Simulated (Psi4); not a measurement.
**SbH2Br (SMILES [H][Sb]([H])[Br]) at MP2/def2-TZVP (density fitting, core potential, density fitting for correlation, sweep point 3)**

Aim: the vertical singlet–triplet gap of SbH2Br at MP2/def2-TZVP (density fitting, core potential, density fitting for correlation, sweep point 3), from 2 runs. 

The results are computed with Psi4 1.11.

## 1. The molecule

SbH2Br has 4 atoms, charge 0, and is taken as a singlet. As SMILES, `[H][Sb]([H])[Br]`. Geometry: a GFN2-xTB relaxation, a rough one for these elements and not checked as a minimum.

Bond lengths: Sb1–Br4 2.495 Å, Sb1–H2 1.706 Å, Sb1–H3 1.706 Å. Angles: H2–Sb1–Br4 89.7°, H3–Sb1–Br4 89.6°, H2–Sb1–H3 87.9°.

## 2. A single-point energy at MP2/def2-TZVP (density fitting, core potential, density fitting for correlation, sweep point 3)

Contents of job.inp:

```
memory 1600 MB

molecule system {
  Sb     0.16009760     0.29680039     1.62571249
  H      2.75529628     0.23300323    -0.28474393
  H     -1.08190600     2.53693843    -0.33143906
  Br    -1.83348788    -3.06674204    -1.00952949
  units au
  symmetry c1
}

set {
  basis def2-TZVP
  puream true
  scf_type df
  num_frozen_docc 13
}

e, wfn = energy('mp2', return_wfn=True)
```

Command:

```bash
$ psi4 -n 1 job.inp job.out
```

job.out:

```text
Psi4 1.11 release

   => Loading Basis Set <=

    Name: DEF2-TZVP
    Role: ORBITAL
    Keyword: BASIS

    !!!  WARNING: ECP capability is in beta. Please check occupations closely.  !!!

         ---------------------------------------------------------
                                   SCF
                              RHF Reference
                        1 Threads,   1525 MiB Core
         ---------------------------------------------------------

  ==> Geometry <==

    Molecular point group: c1
    Full point group: C1

    Geometry (in Bohr), charge = 0, multiplicity = 1:

       Center              X                  Y                   Z               Mass
    ------------   -----------------  -----------------  -----------------  -----------------
         SB           0.772732700858     1.304274058887     1.049688357258   120.903812000000
         H            3.367931380858     1.240476898887    -0.860768062742     1.007825032230
         H           -0.469270899142     3.544412098887    -0.907463192742     1.007825032230
         BR          -1.220852779142    -2.059268371113    -1.585553622742    78.918337600000

  Running in c1 symmetry.

  Rotational constants: A =      2.89910  B =      0.05582  C =      0.05579 [cm^-1]
  Rotational constants: A =  86912.97553  B =   1673.31478  C =   1672.42508 [MHz]
  Nuclear repulsion =  197.510380430877376

  Charge       = 0
  Multiplicity = 1
  Electrons    = 60
  Nalpha       = 30
  Nbeta        = 30

  ==> Algorithm <==

  SCF Algorithm Type is DF.
  DIIS enabled.
  MOM disabled.
  Fractional occupation disabled.
  Guess Type is SAD.
  Energy threshold   = 1.00e-08
  Density threshold  = 1.00e-08
  Integral threshold = 1.00e-12

  ==> Primary Basis <==

  Basis Set: DEF2-TZVP
    Blend: DEF2-TZVP
    Number of shells: 40
    Number of basis functions: 110
    Number of Cartesian functions: 126
    Spherical Harmonics?: true
    Max angular momentum: 3

  Core potential: DEF2-TZVP
    Number of shells: 4
    Number of ECP primitives: 18
    Number of ECP core electrons: 28
    Max angular momentum: 3

   => Loading Basis Set <=

    Name: (DEF2-TZVP AUX)
    Role: JKFIT
    Keyword: DF_BASIS_SCF

  ==> Integral Setup <==

  DFHelper Memory: AOs need 0.051 GiB; user supplied 1.118 GiB.
  SCF_SUBTYPE=INCORE selected. In-core MEM_DF algorithm will be used.
  Using in-core AOs.

  ==> MemDFJK: Density-Fitted J/K Matrices <==

    J tasked:                   Yes
    K tasked:                   Yes
    wK tasked:                   No
    Memory [MiB]:              1144
    Algorithm:                 Core
    Schwarz Cutoff:           1E-12
    Mask sparsity (%):       1.4876
    Fitting Condition:        1E-10

   => Auxiliary Basis Set <=

  Basis Set: (DEF2-TZVP AUX)
    Blend: DEF2-UNIVERSAL-JKFIT
    Number of shells: 118
    Number of basis functions: 520
    Number of Cartesian functions: 720
    Spherical Harmonics?: true
    Max angular momentum: 5

  Minimum eigenvalue in the overlap matrix is 5.8559189176E-03.
  Reciprocal condition number of the overlap matrix is 1.2455170718E-03.
    Using symmetric orthogonalization.

  ==> Pre-Iterations <==

  SCF Guess: Superposition of Atomic Densities via on-the-fly atomic UHF (no occupation information).

   -------------------------
    Irrep   Nso     Nmo
   -------------------------
     A        110     110
   -------------------------
    Total     110     110
   -------------------------

  ==> Iterations <==

                           Total Energy        Delta E     RMS |[F,P]|

   @DF-RHF iter SAD: -2809.16754540225202   -2.80917e+03   0.00000e+00
   @DF-RHF iter   1: -2812.58440549391889   -3.41686e+00   1.15491e-02 ADIIS/DIIS
   @DF-RHF iter   2: -2812.79700030932281   -2.12595e-01   6.36037e-03 ADIIS/DIIS
   @DF-RHF iter   3: -2812.86400200783737   -6.70017e-02   3.14207e-04 ADIIS/DIIS
   @DF-RHF iter   4: -2812.86456072872534   -5.58721e-04   1.02814e-04 ADIIS/DIIS
   @DF-RHF iter   5: -2812.86467290207565   -1.12173e-04   2.95572e-05 DIIS
   @DF-RHF iter   6: -2812.86469795621088   -2.50541e-05   8.33666e-06 DIIS
   @DF-RHF iter   7: -2812.86469982264407   -1.86643e-06   2.15906e-06 DIIS
   @DF-RHF iter   8: -2812.86469997259519   -1.49951e-07   7.49917e-07 DIIS
   @DF-RHF iter   9: -2812.86469998772100   -1.51258e-08   3.04572e-07 DIIS
   @DF-RHF iter  10: -2812.86469998956682   -1.84582e-09   8.01544e-08 DIIS
   @DF-RHF iter  11: -2812.86469998978100   -2.14186e-10   2.26296e-08 DIIS
   @DF-RHF iter  12: -2812.86469998979737   -1.63709e-11   6.77431e-09 DIIS
  Energy and wave function converged.

  ==> Post-Iterations <==

    Orbital Energies [Eh]
    ---------------------

    Doubly Occupied:

       1A   -490.002305     2A    -65.145035     3A    -58.499989
       4A    -58.498987     5A    -58.498938     6A     -9.818428
       7A     -7.429359     8A     -7.424458     9A     -7.424242
      10A     -6.558078    11A     -4.630711    12A     -4.626487
      13A     -4.621938    14A     -3.171241    15A     -3.168993
      16A     -3.168738    17A     -3.162715    18A     -3.162711
      19A     -1.662720    20A     -1.659782    21A     -1.654699
      22A     -1.653213    23A     -1.648458    24A     -0.994410
      25A     -0.744828    26A     -0.490997    27A     -0.471433
      28A     -0.431123    29A     -0.402734    30A     -0.368492

    Virtual:

      31A      0.040416    32A      0.080105    33A      0.121316
      34A      0.190902    35A      0.191591    36A      0.208012
      37A      0.279993    38A      0.291406    39A      0.304148
      40A      0.306390    41A      0.388375    42A      0.395149
      43A      0.402811    44A      0.437616    45A      0.455250
      46A      0.480362    47A      0.486585    48A      0.517470
      49A      0.537630    50A      0.627039    51A      0.639835
      52A      0.648076    53A      0.920214    54A      0.943816
      55A      0.946072    56A      0.949127    57A      0.960023
      58A      1.042925    59A      1.043505    60A      1.053735
      61A      1.145661    62A      1.198807    63A      1.336368
      64A      1.434819    65A      1.441033    66A      1.448761
      67A      1.481637    68A      1.483099    69A      1.620632
      70A      1.622722    71A      1.657904    72A      1.658262
      73A      1.697375    74A      1.801957    75A      1.827366
      76A      1.829644    77A      1.832090    78A      1.833562
      79A      1.852339    80A      1.893156    81A      1.922701
      82A      1.927379    83A      1.958581    84A      2.067309
      85A      2.071249    86A      2.108396    87A      2.266532
      88A      2.470990    89A      2.511607    90A      2.643473
      91A      2.704358    92A      2.717533    93A      2.781952
      94A      2.783989    95A      2.847758    96A      2.939044
      97A      3.023474    98A      3.063520    99A      4.088151
     100A      4.458693   101A      4.462229   102A      4.514864
     103A      4.517462   104A      4.576581   105A      8.077633
     106A     39.796674   107A     39.800050   108A     39.803638
     109A     40.759365   110A    113.406671

    Final Occupation by Irrep:
              A
    DOCC [    30 ]
    NA   [    30 ]
    NB   [    30 ]

  @DF-RHF Final Energy: -2812.86469998979737

   => Energetics <=

    Nuclear Repulsion Energy =            197.5103804308773761
    One-Electron Energy =               -4398.3576748899085942
    Two-Electron Energy =                1387.9825944692340727
    Total Energy =                      -2812.8646999897973728

Computation Completed

Properties will be evaluated at   0.000000,   0.000000,   0.000000 [a0]

Properties computed using the SCF density matrix

 Multipole Moments:

 ------------------------------------------------------------------------------------
     Multipole            Electronic (a.u.)      Nuclear  (a.u.)        Total (a.u.)
 ------------------------------------------------------------------------------------

 L = 1.  Multiply by 2.5417464519 to convert [e a0] to [Debye]
 Dipole X            :         22.4925365          -22.0583347            0.4342019
 Dipole Y            :         38.0245400          -37.2912006            0.7333394
 Dipole Z            :         33.7563995          -33.1197758            0.6366236
 Magnitude           :                                                    1.0637704

 ------------------------------------------------------------------------------------

	total time  =          2 seconds =       0.03 minutes

  //>>>>>>>>>>>>>>>>>>>>>>>>>>>>>>>>>>>//
  //               DFMP2               //
  //<<<<<<<<<<<<<<<<<<<<<<<<<<<<<<<<<<<//

   => Loading Basis Set <=

    Name: (DEF2-TZVP AUX)
    Role: RIFIT
    Keyword: DF_BASIS_MP2

	 --------------------------------------------------------
	                          DF-MP2
	      2nd-Order Density-Fitted Moller-Plesset Theory
	              RMP2 Wavefunction,   1 Threads

	 --------------------------------------------------------

   => Auxiliary Basis Set <=

  Basis Set: (DEF2-TZVP AUX)
    Blend: DEF2-TZVP-RI
    Number of shells: 89
    Number of basis functions: 373
    Number of Cartesian functions: 512
    Spherical Harmonics?: true
    Max angular momentum: 5

	 --------------------------------------------------------
	                 NBF =   110, NAUX =   373
	 --------------------------------------------------------
	   CLASS    FOCC     OCC    AOCC    AVIR     VIR    FVIR
	   PAIRS      13      30      17      80      80       0
	 --------------------------------------------------------

	-----------------------------------------------------------
	 ==================> DF-MP2 Energies <====================
	-----------------------------------------------------------
	 Reference Energy          =   -2812.8646999897973728 [Eh]
	 Singles Energy            =      -0.0000000000000000 [Eh]
	 Same-Spin Energy          =      -0.1967006280936419 [Eh]
	 Opposite-Spin Energy      =      -0.4234930686619571 [Eh]
	 Correlation Energy        =      -0.6201936967555990 [Eh]
	 Total Energy              =   -2813.4848936865528231 [Eh]
	-----------------------------------------------------------
	 ================> DF-SCS-MP2 Energies <==================
	-----------------------------------------------------------
	 SCS Same-Spin Scale       =       0.3333333333333333 [-]
	 SCS Opposite-Spin Scale   =       1.2000000000000000 [-]
	 SCS Same-Spin Energy      =      -0.0655668760312140 [Eh]
	 SCS Opposite-Spin Energy  =      -0.5081916823943484 [Eh]
	 SCS Correlation Energy    =      -0.5737585584255624 [Eh]
	 SCS Total Energy          =   -2813.4384585482230250 [Eh]
	-----------------------------------------------------------

	total time  =          0 seconds =       0.00 minutes

    Psi4 run time: 0:00:02.48
```

Wall time 3.3 s (1 thread of Intel Xeon 6975P-C (Granite Rapids), shared host); peak memory 0.27 GiB.

(Part 1 of 2 ends here.)
